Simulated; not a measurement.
# ScRu3: from a guess to a relaxed structure

Where does this trial cell of ScRu3 go when cell and atoms are let free?

Computed with an electronic-structure code (DFT PBE, scalar-relativistic, plane waves, PAW, unless a step's input says otherwise).

**1. The structure to begin with**

Symmetry: Pm-3m, No. 221, cubic system. The conventional cell has a = 4.051 Å, b = 4.051 Å, c = 4.051 Å, α = 90.00°, β = 90.00°, γ = 90.00°. Sc (site symmetry m-3m) is surrounded by 6 Ru at 2.03 Å. Ru (site symmetry 4/mmm) has 2 Sc at 2.03 Å in its first shell of neighbours.

As a file:

```
CELL_PARAMETERS angstrom
4.05068 0.00000 0.00000
0.00000 4.05068 0.00000
0.00000 0.00000 4.05068
ATOMIC_POSITIONS crystal
Sc 0.50000 0.50000 0.50000
Ru 0.00000 0.50000 0.50000
Ru 0.50000 0.00000 0.50000
Ru 0.50000 0.50000 0.00000
```

Recipe of the guess: random cell by space group and Wyckoff sites (Pm-3m, No. 221). Lengths come from tabulated atomic sizes and are only a guess.

**2. The guess as it stands, on a coarse mesh**

input.yaml reads:

```yaml
crystal:
  lattice:
    - [4.05068043, 0.0, 0.0]
    - [0.0, 4.05068043, 0.0]
    - [0.0, 0.0, 4.05068043]
  atoms:
    - { symbol: Sc, position: [0.5, 0.5, 0.5] }
    - { symbol: Ru, position: [0.0, 0.5, 0.5] }
    - { symbol: Ru, position: [0.5, 0.0, 0.5] }
    - { symbol: Ru, position: [0.5, 0.5, 0.0] }
basis:
  ecutwfc: 420
kpoints:
  mp_grid: { grid: [4, 4, 4] }
hamiltonian:
  xc: pbe
scf:
  occupations: { method: gaussian, width: 0.1 }
  lower_state_search: "off"
output:
  forces: true
  stress: true
  eigenvalues: true
```

On the command line:

```bash
$ dft run input.yaml --threads 1 --pin off --max-ram 2560MiB --backend cpu --events-out ev --progress --plain --runs-dir out
```

Standard output, cut to the lines that bear on the results:

```text
[...]
SCF converged after 9 iterations
Free energy (F): -19757.132825 eV
[...]
E sigma→0 (E₀):  -19757.117143 eV
Entropy (-TS):   -0.031365 eV (-7.841 meV/atom)
Fermi energy:    16.427155 eV
[...]
--- Forces (eV/Å), atoms counted from 1 ---
  atom   1  Sc     0.00000000     0.00000000     0.00000000
  atom   2  Ru     0.00000000    -0.00000000     0.00000000
  atom   3  Ru     0.00000000    -0.00000000     0.00000000
  atom   4  Ru     0.00000000    -0.00000000     0.00000000
[...]
--- Stress (GPa, compression-positive) ---
       62.694858       0.000000       0.000000
        0.000000      62.694858       0.000000
        0.000000      -0.000000      62.694858
  P = ⅓ Tr σ = 62.6949 GPa (626.949 kbar)
--- Band table (eV; the first three rows and the last of 10) ---
[...]
```

Run time: 2.1 s. Hardware: 1 thread of Arm Neoverse V1, shared host; peak memory 0.32 GiB.

The probe gives pressure 62.7 GPa, largest force 0.00 eV/Å, gap on this mesh none (metal). A cheap, loose relaxation comes first.

**3. A loose first relaxation**

input.yaml, as its differences from that of step 2:

```diff
@@ -23 +23,6 @@
   eigenvalues: true
+relax:
+  adjacent_minimum: "off"
+  f_tol: 0.04
+  max_steps: 70
+  cell: { stress_tol: 0.4 }
```

On the command line:

```bash
$ dft run input.yaml --threads 1 --pin off --max-ram 2560MiB --backend cpu --events-out ev --progress --plain --runs-dir out
```

Standard output:

```text
Warning: RAYON_NUM_THREADS=1 ignored (pool sized by the plan → 1); use --threads N
Engine: dft, aarch64-unknown-linux-gnu
Pseudopotentials: kind: paw
Pseudopotential: Sc, paw, valence charge 11, recommended cutoff 420 eV (normal), Sc.paw
Pseudopotential: Ru, paw, valence charge 16, recommended cutoff 420 eV (normal), Ru.paw
Functional definition: PBE
  parameter kappa = 0.804
  parameter beta = 0.06672455060314922
  exchange = pbe_x(kappa = kappa, mu = beta*pi^2/3)
  correlation = pbe_c(beta = beta)
Crystal: 4 atoms, lattice volume = 66.464 Å³
Basis set: ecut = 420 eV, 1309 PW (Γ), exchange–correlation on 60×60×60 points (8 copies of the dense FFT grid, shifted against one another)
Bands: 36, of which v1, the nominal top of the filled ones, is band 30 counted from 1 (29 counted from 0)
Symmetry: 48 space group operations
Space group: Pm-3m (ITA 221), of the structure as read, at distance tolerance 4.1e-5 Å
k-points: 10 of 64
Non-local potential: Sc, projectors of the file, l = 0: 3, l = 1: 2, l = 2: 3, l = 3: 1
Non-local potential: Ru, projectors of the file, l = 0: 3, l = 1: 2, l = 2: 2, l = 3: 1
PAW form: soft (Blöchl's): semilocal exchange-correlation on the pseudo side does not see the compensation charge
PAW one-centre angular grid: Sc, 590 points (default); XC on 64 Gauss nodes
PAW one-centre angular grid: Ru, 590 points (default); XC on 64 Gauss nodes
Initial density: superposition of atomic densities (neutral atoms: chi_scale 0, normalization atom), corrected by the library's trained network
Initial wavefunctions: pseudopotential atomic-orbital guess
Functional: x = pbe(κ = 0.804, μ = 0.2195149727645171), c = pbe(β = 0.06672455060314922)
SCF iter   1: F=—  HF=-19757.741398 eV  |F-HF|=—  |Δ(HF+E_count)|=         —  Δρ=6.00e-2  dr2=2.50e0  ethr=1.77e-3  ⟨swp⟩=5.6  Hψ=1326  notcnv=0
preconditioner: auto → LDOS  [metal: Δε(μ)=0.074 eV  Ē_g=9.503 eV  σ=0.100 eV  W_gap=0.38  n_scr=18 (ndim 8)  ℏωp=26.2 eV  f_vac=0.070  D(μ)=6.21/eV (n_scr^D=80)  β→1.0]
SCF iter   2: F=—  HF=-19757.793019 eV  |F-HF|=—  |Δ(HF+E_count)|=   5.16e-2  Δρ=6.57e-2  dr2=3.44e0  ethr=1.77e-3  ⟨swp⟩=3.3  Hψ=850  notcnv=0  defer=16
SCF iter   3: F=—  HF=-19757.137567 eV  |F-HF|=—  |Δ(HF+E_count)|=   6.55e-1  Δρ=1.12e-2  dr2=4.28e-2  ethr=1.77e-3  ⟨swp⟩=3.0  Hψ=692  notcnv=0  defer=13
SCF iter   4: F=—  HF=-19757.135034 eV  |F-HF|=—  |Δ(HF+E_count)|=   2.53e-3  Δρ=3.40e-3  dr2=7.17e-3  ethr=7.25e-5  ⟨swp⟩=2.5  Hψ=573  notcnv=0  defer=12
SCF iter   5: F=—  HF=-19757.133224 eV  |F-HF|=—  |Δ(HF+E_count)|=   1.81e-3  Δρ=1.23e-3  dr2=6.29e-4  ethr=1.21e-5  ⟨swp⟩=2.1  Hψ=616  notcnv=0  defer=12
SCF iter   6: F=—  HF=-19757.133103 eV  |F-HF|=—  |Δ(HF+E_count)|=   1.20e-4  Δρ=1.25e-4  dr2=9.93e-6  ethr=1.07e-6  ⟨swp⟩=2.2  Hψ=505  notcnv=0  defer=12
SCF iter   7: F=—  HF=-19757.132825 eV  |F-HF|=—  |Δ(HF+E_count)|=   2.78e-4  Δρ=7.81e-5  dr2=2.71e-6  ethr=1.68e-8  ⟨swp⟩=2.1  Hψ=622  notcnv=0  defer=12
SCF iter   8: F=—  HF=-19757.132826 eV  |F-HF|=—  |Δ(HF+E_count)|=   1.56e-7  Δρ=4.34e-5  dr2=5.57e-7  ethr=4.59e-9  ⟨swp⟩=2.3  Hψ=542  notcnv=0  defer=12
SCF iter   9: F=-19757.132825 eV  HF=-19757.132825 eV  |F-HF|=1.92e-8  |Δ(HF+E_count)|=   1.50e-7  Δρ=6.84e-6  dr2=2.47e-8  ethr=1.69e-10  ⟨swp⟩=8.4  Hψ=1721  notcnv=0
SCF 1 converged in 9 iterations: F = -19757.132825 eV  dr2 = 2.47e-8
relax step   1: F+E_penalty+E_count = -19757.13282544 eV  Δ(F+E_penalty+E_count) = +0.000e0 eV  max|allowed force component| = 2.524e-29 eV/Å  Δτ_max = 0.0000 Å  P = +62.695 GPa  Ω = 66.464 Å³  (9 SCF iters, dr2 threshold 1.00e-7 eV, accepted)
Crystal: 4 atoms, lattice volume = 76.665 Å³
Basis set: ecut = 420 eV, 1503 PW (Γ), exchange–correlation on 60×60×60 points (8 copies of the dense FFT grid, shifted against one another)
Initial density: handed on by an earlier stage of this run
Initial wavefunctions: those handed on with the density
iter 1 solved again at ethr=2.99e-3 eV; its pass at ethr=3.10e-3 eV (dr2=1.77e0 eV) is discarded
SCF iter   1: F=—  HF=-19760.279993 eV  |F-HF|=—  |Δ(HF+E_count)|=         —  Δρ=3.43e-2  dr2=1.77e0  ethr=2.99e-3  ⟨swp⟩=1.0  Hψ=1890  notcnv=0
preconditioner: auto → LDOS  [metal: Δε(μ)=0.032 eV  Ē_g=8.756 eV  σ=0.100 eV  W_gap=0.18  n_scr=26 (ndim 8)  ℏωp=24.4 eV  f_vac=0.081  D(μ)=9.71/eV (n_scr^D=146)  β→1.0]
SCF iter   2: F=—  HF=-19760.038454 eV  |F-HF|=—  |Δ(HF+E_count)|=   2.42e-1  Δρ=3.80e-2  dr2=1.01e0  ethr=2.99e-3  ⟨swp⟩=3.0  Hψ=716  notcnv=0  defer=1
SCF iter   3: F=—  HF=-19759.916323 eV  |F-HF|=—  |Δ(HF+E_count)|=   1.22e-1  Δρ=1.03e-2  dr2=6.01e-2  ethr=1.71e-3  ⟨swp⟩=2.3  Hψ=608  notcnv=0  defer=11
SCF iter   4: F=—  HF=-19759.905761 eV  |F-HF|=—  |Δ(HF+E_count)|=   1.06e-2  Δρ=2.18e-3  dr2=2.87e-3  ethr=1.02e-4  ⟨swp⟩=1.8  Hψ=421  notcnv=0  defer=11
SCF iter   5: F=—  HF=-19759.905722 eV  |F-HF|=—  |Δ(HF+E_count)|=   3.89e-5  Δρ=4.30e-4  dr2=7.60e-5  ethr=4.86e-6  ⟨swp⟩=2.1  Hψ=496  notcnv=0  defer=11
SCF iter   6: F=—  HF=-19759.905494 eV  |F-HF|=—  |Δ(HF+E_count)|=   2.28e-4  Δρ=1.06e-4  dr2=5.18e-6  ethr=1.29e-7  ⟨swp⟩=2.2  Hψ=581  notcnv=0  defer=11
SCF iter   7: F=-19759.905497 eV  HF=-19759.905497 eV  |F-HF|=1.15e-7  |Δ(HF+E_count)|=   2.31e-6  Δρ=1.34e-5  dr2=1.06e-7  ethr=6.78e-10  ⟨swp⟩=8.4  Hψ=1734  notcnv=0
SCF 2 converged in 7 iterations: F = -19759.905497 eV  dr2 = 1.06e-7
relax step   2: F+E_penalty+E_count = -19759.90549679 eV  Δ(F+E_penalty+E_count) = -2.773e0 eV  max|allowed force component| = 3.839e-29 eV/Å  Δτ_max = 0.0000 Å  P = +29.140 GPa  Ω = 76.665 Å³  energy of the carried Pulay correction = -3.948e-3 eV  (7 SCF iters, dr2 threshold 4.00e-7 eV, accepted)
Crystal: 4 atoms, lattice volume = 88.025 Å³
Basis set: ecut = 420 eV, 1743 PW (Γ), exchange–correlation on 60×60×60 points (8 copies of the dense FFT grid, shifted against one another)
iter 1 solved again at ethr=2.28e-3 eV; its pass at ethr=3.10e-3 eV (dr2=1.35e0 eV) is discarded
SCF iter   1: F=—  HF=-19761.490449 eV  |F-HF|=—  |Δ(HF+E_count)|=         —  Δρ=2.81e-2  dr2=1.35e0  ethr=2.28e-3  ⟨swp⟩=1.0  Hψ=1834  notcnv=0
preconditioner: auto → LDOS  [metal: Δε(μ)=0.042 eV  Ē_g=3.978 eV  σ=0.100 eV  W_gap=0.22  n_scr=26 (ndim 8)  ℏωp=20.6 eV  f_vac=0.098  D(μ)=14.72/eV (n_scr^D=250)  β→1.0]
SCF iter   2: F=—  HF=-19761.183931 eV  |F-HF|=—  |Δ(HF+E_count)|=   3.07e-1  Δρ=1.22e-2  dr2=3.68e-2  ethr=2.28e-3  ⟨swp⟩=2.4  Hψ=559  notcnv=0
SCF iter   3: F=—  HF=-19761.222519 eV  |F-HF|=—  |Δ(HF+E_count)|=   3.86e-2  Δρ=6.95e-3  dr2=1.96e-2  ethr=6.24e-5  ⟨swp⟩=2.2  Hψ=739  notcnv=0  defer=8
SCF iter   4: F=—  HF=-19761.218374 eV  |F-HF|=—  |Δ(HF+E_count)|=   4.15e-3  Δρ=2.18e-3  dr2=2.41e-3  ethr=3.32e-5  ⟨swp⟩=2.7  Hψ=665  notcnv=0  defer=8
SCF iter   5: F=—  HF=-19761.218044 eV  |F-HF|=—  |Δ(HF+E_count)|=   3.30e-4  Δρ=7.03e-4  dr2=1.89e-4  ethr=4.08e-6  ⟨swp⟩=2.0  Hψ=411  notcnv=0  defer=8
SCF iter   6: F=—  HF=-19761.217774 eV  |F-HF|=—  |Δ(HF+E_count)|=   2.70e-4  Δρ=1.29e-4  dr2=6.60e-6  ethr=3.20e-7  ⟨swp⟩=2.0  Hψ=421  notcnv=0  defer=8
SCF iter   7: F=—  HF=-19761.217775 eV  |F-HF|=—  |Δ(HF+E_count)|=   8.98e-7  Δρ=2.52e-5  dr2=4.05e-7  ethr=1.12e-8  ⟨swp⟩=2.3  Hψ=615  notcnv=0  defer=8
SCF iter   8: F=-19761.217775 eV  HF=-19761.217775 eV  |F-HF|=1.59e-9  |Δ(HF+E_count)|=   5.35e-8  Δρ=4.80e-6  dr2=1.09e-8  ethr=6.78e-10  ⟨swp⟩=6.7  Hψ=1425  notcnv=0
SCF 3 converged in 8 iterations: F = -19761.217775 eV  dr2 = 1.09e-8
relax step   3: F+E_penalty+E_count = -19761.21777465 eV  Δ(F+E_penalty+E_count) = -1.312e0 eV  max|allowed force component| = 3.668e-29 eV/Å  Δτ_max = 0.0000 Å  P = +9.566 GPa  Ω = 88.025 Å³  energy of the carried Pulay correction = -7.737e-3 eV  (8 SCF iters, dr2 threshold 4.00e-7 eV, accepted)
[... 12 lines left out ...]
relax step   4: F+E_penalty+E_count = -19761.45447117 eV  Δ(F+E_penalty+E_count) = -2.367e-1 eV  max|allowed force component| = 2.314e-29 eV/Å  Δτ_max = 0.0000 Å  P = +0.512 GPa  Ω = 96.024 Å³  energy of the carried Pulay correction = -1.009e-2 eV  (7 SCF iters, dr2 threshold 4.00e-7 eV, accepted)
[... 9 lines left out ...]
relax step   5: F+E_penalty+E_count = -19761.45516450 eV  Δ(F+E_penalty+E_count) = -6.933e-4 eV  max|allowed force component| = 1.315e-29 eV/Å  Δτ_max = 0.0000 Å  P = +0.026 GPa  Ω = 96.519 Å³  energy of the carried Pulay correction = -1.023e-2 eV  (5 SCF iters, dr2 threshold 4.00e-7 eV, accepted)
[... 12 lines left out ...]
relax step   6: F+E_penalty+E_count = -19761.56950065 eV  Δ(F+E_penalty+E_count) = -1.143e-1 eV  max|allowed force component| = 1.722e-29 eV/Å  Δτ_max = 0.0000 Å  P = +2.430 GPa  Ω = 96.519 Å³  stress off target by 2.43e0 GPa  SCF on the basis re-selected at this cell (its energy is not comparable with the rows above)  (7 SCF iters)
[... 12 lines left out ...]
relax step   7: F+E_penalty+E_count = -19761.59325314 eV  Δ(F+E_penalty+E_count) = -2.375e-2 eV  max|allowed force component| = 1.210e-29 eV/Å  Δτ_max = 0.0000 Å  P = +0.706 GPa  Ω = 99.036 Å³  energy of the carried Pulay correction = -6.445e-4 eV  (6 SCF iters, dr2 threshold 4.00e-7 eV, accepted)
[... 9 lines left out ...]
relax step   8: F+E_penalty+E_count = -19761.59534642 eV  Δ(F+E_penalty+E_count) = -2.093e-3 eV  max|allowed force component| = 3.405e-29 eV/Å  Δτ_max = 0.0000 Å  P = +0.009 GPa  Ω = 100.134 Å³  energy of the carried Pulay correction = -9.810e-4 eV  (5 SCF iters, dr2 threshold 4.00e-7 eV, accepted)
iter 1 solved again at ethr=2.38e-7 eV; its pass at ethr=3.10e-3 eV (dr2=1.40e-4 eV) is discarded
SCF iter   1: F=—  HF=-19761.595804 eV  |F-HF|=—  |Δ(HF+E_count)|=         —  Δρ=8.08e-5  dr2=6.99e-7  ethr=2.38e-7  ⟨swp⟩=4.0  Hψ=2288  notcnv=0
preconditioner: auto → LDOS  [metal: Δε(μ)=0.036 eV  Ē_g=3.344 eV  σ=0.100 eV  W_gap=0.20  n_scr=26 (ndim 8)  ℏωp=19.3 eV  f_vac=0.109  D(μ)=12.46/eV (n_scr^D=178)  β→1.0]
SCF iter   2: F=—  HF=-19761.596021 eV  |F-HF|=—  |Δ(HF+E_count)|=   2.18e-4  Δρ=1.45e-5  dr2=1.32e-7  ethr=1.18e-9  ⟨swp⟩=2.2  Hψ=666  notcnv=0
SCF iter   3: F=—  HF=-19761.596021 eV  |F-HF|=—  |Δ(HF+E_count)|=   2.25e-8  Δρ=7.04e-6  dr2=3.94e-8  ethr=2.23e-10  ⟨swp⟩=2.0  Hψ=624  notcnv=0
SCF iter   4: F=—  HF=-19761.596021 eV  |F-HF|=—  |Δ(HF+E_count)|=   6.46e-9  Δρ=2.62e-6  dr2=5.66e-9  ethr=6.67e-11  ⟨swp⟩=2.0  Hψ=560  notcnv=0
SCF iter   5: F=-19761.596021 eV  HF=-19761.596021 eV  |F-HF|=5.60e-10  |Δ(HF+E_count)|=  6.77e-10  Δρ=5.85e-7  dr2=1.43e-10  ethr=4.34e-12  ⟨swp⟩=4.5  Hψ=1185  notcnv=0
SCF 9 converged in 5 iterations: F = -19761.596021 eV  dr2 = 1.43e-10
relax step   9: F+E_penalty+E_count = -19761.59602133 eV  Δ(F+E_penalty+E_count) = -6.749e-4 eV  max|allowed force component| = 2.018e-29 eV/Å  Δτ_max = 0.0000 Å  P = -0.015 GPa  Ω = 100.134 Å³  stress off target by 1.46e-2 GPa  SCF on the basis re-selected at this cell (its energy is not comparable with the rows above)  (5 SCF iters)
basis re-selected at this cell: Δ(F+E_penalty+E_count) = -6.749e-4 eV, ΔP = -0.023 GPa vs the last step (what re-selecting the basis moved, of the pressure what is left beyond the Pulay correction that the steps carried, after the strain that the cell walked since its last selection, with what the two solves' SCF thresholds leave and, on support functions, any second-order correction that the steps lacked; it is no measure of the basis error at this ecutwfc). This SCF's stress stands 1.46e-2 GPa from its target on what of the cell is left free (relax.cell.stress_tol is 4.00e-1 GPa) and its largest allowed force component is 2.02e-29 eV/Å (relax.f_tol is 4.00e-2 eV/Å): within both
SCF converged after 5 iterations
Free energy (F): -19761.596021 eV
Harris-Foulkes:  -19761.596021 eV  (|F-HF|=5.60e-10)
Internal energy: -19761.533701 eV  (E = F + TS)
E sigma→0 (E₀):  -19761.564861 eV
Entropy (-TS):   -0.062321 eV (-15.580 meV/atom)
Fermi energy:    9.277425 eV
--- Per-component energies (eV) ---
  E_band       = -925.952688
  E_kinetic    = 1816.739488
  E_local      = -8237.546984  (includes V_loc(G=0)·N_el)
  E_nonlocal   = 1133.769993
  E_hartree    = 2996.791236
  E_xc         = -668.453096
  E_vxc        = -836.309309  (∫ρ·V_xc dr)
  E_paw        = -11347.664608  (= ΣΔE_a)
  E_vpaw       = -796.188001  (= ΣTr[D̂ρ^β])
  E_aug_tail   = -0.000549  (compensation charges beyond the density's cutoff)
  E_ewald      = -5455.169180
  E_smearing   = -0.062321  (= −TS)
  E_closure    = 0.000000  (closes the sum)
  Σ components = -19761.596021   (vs F -19761.596021, Δ=0.00e0)
--- Forces (eV/Å), atoms counted from 1 ---
  atom   1  Sc    -0.00000000    -0.00000000     0.00000000
  atom   2  Ru     0.00000000     0.00000000    -0.00000000
  atom   3  Ru     0.00000000     0.00000000     0.00000000
  atom   4  Ru    -0.00000000    -0.00000000    -0.00000000
  max |Σ_I F_I| component: 8.41e-30 eV/Å
--- Stress (GPa, compression-positive) ---
       -0.014580       0.000000       0.000000
        0.000000      -0.014580      -0.000000
        0.000000      -0.000000      -0.014580
  P = ⅓ Tr σ = -0.0146 GPa (-0.146 kbar)
--- Band table (eV; the first three rows and the last of 10) ---
  k-point 0: bands = ["-62.4667", "-62.4518", "-62.4518", "-37.9908", "-32.6959", "-32.6959", "-32.6959", "-32.4512", "-32.4512", "-32.4512", "-32.4508", "-32.4508", "-32.4508", "-16.7403", "-16.7403", "-16.7403", "5.4209", "5.8557", "5.8557", "5.8557", "6.7163", "6.7163", "7.3419", "7.7048", "7.7048", "9.1029", "9.1029", "9.1029", "9.9132", "9.9132", "9.9132", "10.0433", "12.7854", "12.7854", "12.7854", "13.5169"]
  k-point 1: bands = ["-62.4647", "-62.4536", "-62.4518", "-38.0178", "-32.6928", "-32.6928", "-32.6307", "-32.4555", "-32.4541", "-32.4541", "-32.4511", "-32.4510", "-32.4510", "-16.8619", "-16.7443", "-16.7443", "5.8454", "5.9050", "6.2427", "6.2427", "6.7564", "7.1714", "7.6315", "7.8505", "7.9737", "8.9455", "8.9455", "9.0101", "9.2420", "9.2420", "9.7741", "9.9136", "10.6901", "13.4590", "13.5546", "13.5546"]
  k-point 2: bands = ["-62.4617", "-62.4564", "-62.4518", "-38.0443", "-32.6896", "-32.6896", "-32.5603", "-32.4649", "-32.4572", "-32.4572", "-32.4513", "-32.4510", "-32.4510", "-16.9821", "-16.7483", "-16.7483", "5.9569", "6.2627", "6.7898", "6.9030", "6.9030", "7.5665", "7.9341", "8.1339", "8.1339", "8.4215", "8.6971", "8.9151", "9.0696", "9.0696", "9.1571", "9.3264", "9.9140", "13.3775", "13.4008", "14.3226"]
  k-point 9: bands = ["-62.4564", "-62.4564", "-62.4564", "-38.1487", "-32.6045", "-32.6045", "-32.4941", "-32.4941", "-32.4941", "-32.4742", "-32.4209", "-32.4209", "-32.4209", "-16.9987", "-16.9987", "-16.9987", "7.0478", "7.0478", "7.0478", "7.5176", "8.0429", "8.0429", "8.0429", "8.9984", "8.9984", "8.9984", "9.4335", "9.4335", "9.8636", "9.8636", "9.8636", "10.0263", "10.0263", "10.0263", "11.3916", "12.7127"]
--- Relaxed structure (7 steps of the walk, 7 accepted, 2 SCFs on fresh bases) ---
  F+E_penalty+E_count = -19761.59602133 eV   max|allowed force component| = 2.018e-29 eV/Å   (the final SCF, on the basis selected at the relaxed cell)
  cell:  # Å, volume = 100.1341 Å³
    - [4.643662518590994, -1.4760447464405298e-33, 9.629649721936178e-34]
    - [-1.9896260649437928e-33, 4.643662518590994, 0.0]
    - [1.4765462906968809e-33, 0.0, 4.643662518590994]
  atoms:
    - { symbol: Sc, position: [0.5, 0.5, 0.5] }
    - { symbol: Ru, position: [2.2906197881284616e-36, 0.5, 0.5] }
    - { symbol: Ru, position: [0.5, -1.044708348674426e-37, 0.5] }
    - { symbol: Ru, position: [0.5, 0.5, 2.476345714928248e-37] }
```

It took 18 s on 1 thread of Arm Neoverse V1, shared host; peak memory 0.36 GiB.

Step by step:

```csv
step,E - E(step 1) (eV/cell),largest force component (eV/Å),pressure (GPa),volume (Å³)
1,0.0000,0.0000,62.69,66.46
2,-2.7727,0.0000,29.14,76.67
3,-4.0850,0.0000,9.57,88.03
4,-4.3216,0.0000,0.51,96.02
5,-4.3223,0.0000,0.03,96.52
6,-4.4367,0.0000,2.43,96.52
7,-4.4604,0.0000,0.71,99.04
8,-4.4625,0.0000,0.01,100.13
9,-4.4632,0.0000,-0.01,100.13
```

Step 1 is the start. Steps 6, 9 each repeat the geometry before them on a plane-wave basis chosen anew, so the energy can jump there without any move.

|  | before | after | change |
| --- | --- | --- | --- |
| a (Å) | 4.051 | 4.644 | +14.6 % |
| b (Å) | 4.051 | 4.644 | +14.6 % |
| c (Å) | 4.051 | 4.644 | +14.6 % |
| volume (Å³/atom) | 16.62 | 25.03 | +50.7 % |
| shortest distance (Å) | 2.025 | 2.322 | +14.6 % |
| space group (0.01 Å) | Pm-3m | Pm-3m | same |

Forces and stress were held to the start's 48 operations: a distortion of lower symmetry was not tested.

**4. Spin check on a coarse mesh**

input.yaml reads:

```yaml
crystal:
  lattice:
    - [4.6436625186, 0.0, 0.0]
    - [0.0, 4.6436625186, 0.0]
    - [0.0, 0.0, 4.6436625186]
  atoms:
    - { symbol: Sc, position: [0.5, 0.5, 0.5], spin: 1.0 }
    - { symbol: Ru, position: [0.0, 0.5, 0.5], spin: 1.0 }
    - { symbol: Ru, position: [0.5, 0.0, 0.5], spin: 1.0 }
    - { symbol: Ru, position: [0.5, 0.5, 0.0], spin: 1.0 }
basis:
  ecutwfc: 420
kpoints:
  mp_grid: { grid: [4, 4, 4] }
hamiltonian:
  xc: pbe
scf:
  occupations: { method: gaussian, width: 0.1 }
  lower_state_search: "off"
output:
  forces: true
  stress: true
  eigenvalues: true
  populations: true
magnetization:
  spin_polarized: true
```

On the command line:

```bash
$ dft run input.yaml --threads 1 --pin off --max-ram 2560MiB --backend cpu --events-out ev --progress --plain --runs-dir out
```

Standard output, cut to the lines that bear on the results:

```text
[...]
SCF converged after 33 iterations
Magnetization: 5.1375 μB (32.0688 up, 26.9312 down)
Absolute magnetization: 5.3792 μB (∫|ρ↑−ρ↓|, with the PAW one-centre terms)
Spin contamination: 0.0573 ħ² per cell (⟨S²⟩ above its minimum at these occupations)
Per-site moments (μB) at R_I (Å): [(-0.08700962474898852, 0.9577553944612501), (1.4065158741794488, 0.9577553944612501), (1.4065158741794501, 0.9577553944612501), (1.4065158741794497, 0.9577553944612501)]
Free energy (F): -19761.913432 eV
[...]
E sigma→0 (E₀):  -19761.896261 eV
Entropy (-TS):   -0.034341 eV (-8.585 meV/atom)
Fermi energy:    9.375990 eV
[...]
--- Forces (eV/Å), atoms counted from 1 ---
  atom   1  Sc     0.00000000     0.00000000     0.00000000
  atom   2  Ru     0.00000000     0.00000000     0.00000000
  atom   3  Ru     0.00000000    -0.00000000     0.00000000
  atom   4  Ru     0.00000000    -0.00000000    -0.00000000
[...]
--- Stress (GPa, compression-positive) ---
        2.638687      -0.000000       0.000000
       -0.000000       2.638687      -0.000000
        0.000000      -0.000000       2.638687
  P = ⅓ Tr σ = 2.6387 GPa (26.387 kbar)
--- Band table (eV; the first three rows and the last of 20) ---
[...]
--- Löwdin populations: 4 sites ---
  site symbol       q [e]    m [muB]
     0     Sc     10.8784    -0.1314
     1     Ru     15.9821     1.7637
     2     Ru     15.9821     1.7637
     3     Ru     15.9821     1.7637
  spilling = 0.002974 (of n_electrons = 59.000000)
```

It took 13 s on 1 thread of Arm Neoverse V1, shared host; peak memory 0.38 GiB.

Per atom:

```tsv
atom	moment in the atom's sphere (μB)	Löwdin electrons
Sc1	-0.09	10.88
Ru2	1.41	15.98
Ru3	1.41	15.98
Ru4	1.41	15.98
```

The Löwdin counts miss 0.17 of the 59 electrons, which the atomic orbitals do not span, so they are no charges.

The same cell is solved with trial moments on Ru and Sc. The largest site moment that stays is 1.41 μB and the cell's total 5.14 μB. The workflow keeps spin only above 0.25 μB on a site, so spin is kept from here on.

(Part 1 of 2 ends here.)
